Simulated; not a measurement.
**C2H5B (SMILES BC=C): HF/6-311+G(d,p)**

Aim: the electronic atomisation energy of C2H5B at HF/6-311+G**, from 4 runs. 

The results are computed with an electronic-structure code.

50 further runs of the same task are left out: 50 set aside as unsound or not needed.

## 1. The system as given

C2H5B: 8 atoms, total charge 0, spin state singlet. SMILES: `BC=C`. The shape is that of a PBE0-D4/def2-TZVP optimisation.

Bond lengths: B1–C2 1.534 Å, C2–C3 1.339 Å, B1–H4 1.199 Å, B1–H5 1.197 Å, C2–H6 1.089 Å, C3–H7 1.086 Å, C3–H8 1.087 Å. Angles: B1–C2–C3 120.5°, B1–C2–H6 121.7°, C3–C2–H6 117.7°, C2–B1–H4 118.7°, C2–B1–H5 122.0°, C2–C3–H7 120.6°, C2–C3–H8 123.0°, H4–B1–H5 119.3°, H7–C3–H8 116.4°.

## 2. A single-point energy at HF/6-311+G(d,p)

molecule.yaml

```yaml
crystal:
  periodic: [false, false, false]
  atoms:
    - {symbol: B, position_ang: [-0.619200, 0.876300, -0.693900]}
    - {symbol: C, position_ang: [0.322000, 0.273500, 0.357500]}
    - {symbol: C, position_ang: [0.459500, -1.054300, 0.465500]}
    - {symbol: H, position_ang: [-1.226400, 0.135900, -1.414800]}
    - {symbol: H, position_ang: [-0.762800, 2.058300, -0.813400]}
    - {symbol: H, position_ang: [0.897400, 0.899500, 1.037300]}
    - {symbol: H, position_ang: [-0.092700, -1.722500, -0.189400]}
    - {symbol: H, position_ang: [1.114300, -1.523800, 1.195500]}
basis:
  gaussian:
    orbitals: 6-311+G_st__st_.json
accuracy: high
hamiltonian:
  xc: hf
output: {orbitals: {seedname: orbitals}}
```

The basis set 6-311+G** is read from a file made from the Basis Set Exchange's data (not shown).

Launch:

```sh
$ dft run molecule.yaml --threads 1 --pin off --max-ram 3480MiB --events-out events.jsonl --progress --plain --runs-dir runs
```

Output:

```text
Warning: RAYON_NUM_THREADS=1 ignored (pool sized by the plan → 1); use --threads N
Functional definition: HF
  name "HF"
  exchange = exact_x
  correlation = 0
1914 factors; integrals over basis functions are off by at most 3.6e-9 eV
mean field evaluation 1: about -2809.0758 eV, gradient 2.8e1 eV
mean field evaluation 2: about -2809.0799 eV, gradient 2.8e1 eV
mean field evaluation 4: about -2811.3622 eV, gradient 2.8e0 eV
mean field evaluation 8: about -2811.3888 eV, gradient 1.5e-4 eV
mean field -2811.38877426 eV, -103.3166318264 hartree, gradient 3.0e-8 eV, S^2 0.000000; 0 other end points of the search recorded, 0 dependent functions left out
reference -2811.38877426 eV, -103.3166318264 hartree; 11, 11 occupied and 85, 85 virtual orbitals, 1914 factors
Total energy: -2811.38877426 eV, -103.3166318264 hartree
```

It took 2.2 s on 1 thread of Arm Neoverse V1, shared host; peak memory 0.22 GiB.

## 3. The B atom

run.yaml

```yaml
crystal:
  periodic: [false, false, false]
  atoms:
    - {symbol: B, position_ang: [0.000000, 0.000000, 0.000000]}
basis:
  gaussian:
    orbitals: 6-311+G_st__st_.json
magnetization:
  spin_polarized: true
  initial_magnetization: 1
hamiltonian:
  xc: hf
accuracy: high
```

The basis set 6-311+G** is read from a file made from the Basis Set Exchange's data (not shown).

Run the same way, it converges to -24.53035 Eh (log not shown).

## 4. The C atom, same level

run.yaml

```yaml
crystal:
  periodic: [false, false, false]
  atoms:
    - {symbol: C, position_ang: [0.000000, 0.000000, 0.000000]}
basis:
  gaussian:
    orbitals: 6-311+G_st__st_.json
magnetization:
  spin_polarized: true
  initial_magnetization: 2
hamiltonian:
  xc: hf
accuracy: high
```

The basis set 6-311+G** is read from a file made from the Basis Set Exchange's data (not shown).

Run the same way, it converges to -37.68957 Eh (log not shown).

## 5. The H atom

in.yaml

```yaml
crystal:
  periodic: [false, false, false]
  atoms:
    - {symbol: H, position_ang: [0.000000, 0.000000, 0.000000]}
basis:
  gaussian:
    orbitals: 6-311+G_st__st_.json
accuracy: high
magnetization:
  spin_polarized: true
  initial_magnetization: 1
hamiltonian:
  xc: hf
```

The basis set 6-311+G** is read from a file made from the Basis Set Exchange's data (not shown).

Run the same way, it converges to -0.49981 Eh (log not shown).

## 6. Summary of results

Level: HF/6-311+G**.

```
                     quantity          value
       molecule: total energy  -103.31663 Eh
        molecule: HOMO energy      -10.64 eV
        molecule: LUMO energy        1.28 eV
      molecule: HOMO–LUMO gap       11.92 eV
         B atom: total energy   -24.53035 Eh
                 B atom: ⟨S²⟩          0.757
         C atom: total energy   -37.68957 Eh
                 C atom: ⟨S²⟩          2.008
         H atom: total energy    -0.49981 Eh
                 H atom: ⟨S²⟩          0.750
electronic atomisation energy      24.711 eV
```

In words: Taking the molecule apart into free atoms costs 24.71 eV (570 kcal/mol), before zero-point energy and without spin-orbit coupling. Hartree–Fock lacks the correlation of the bonding pairs, which as a rule makes this value much too low; in minimal bases other errors can mask that.
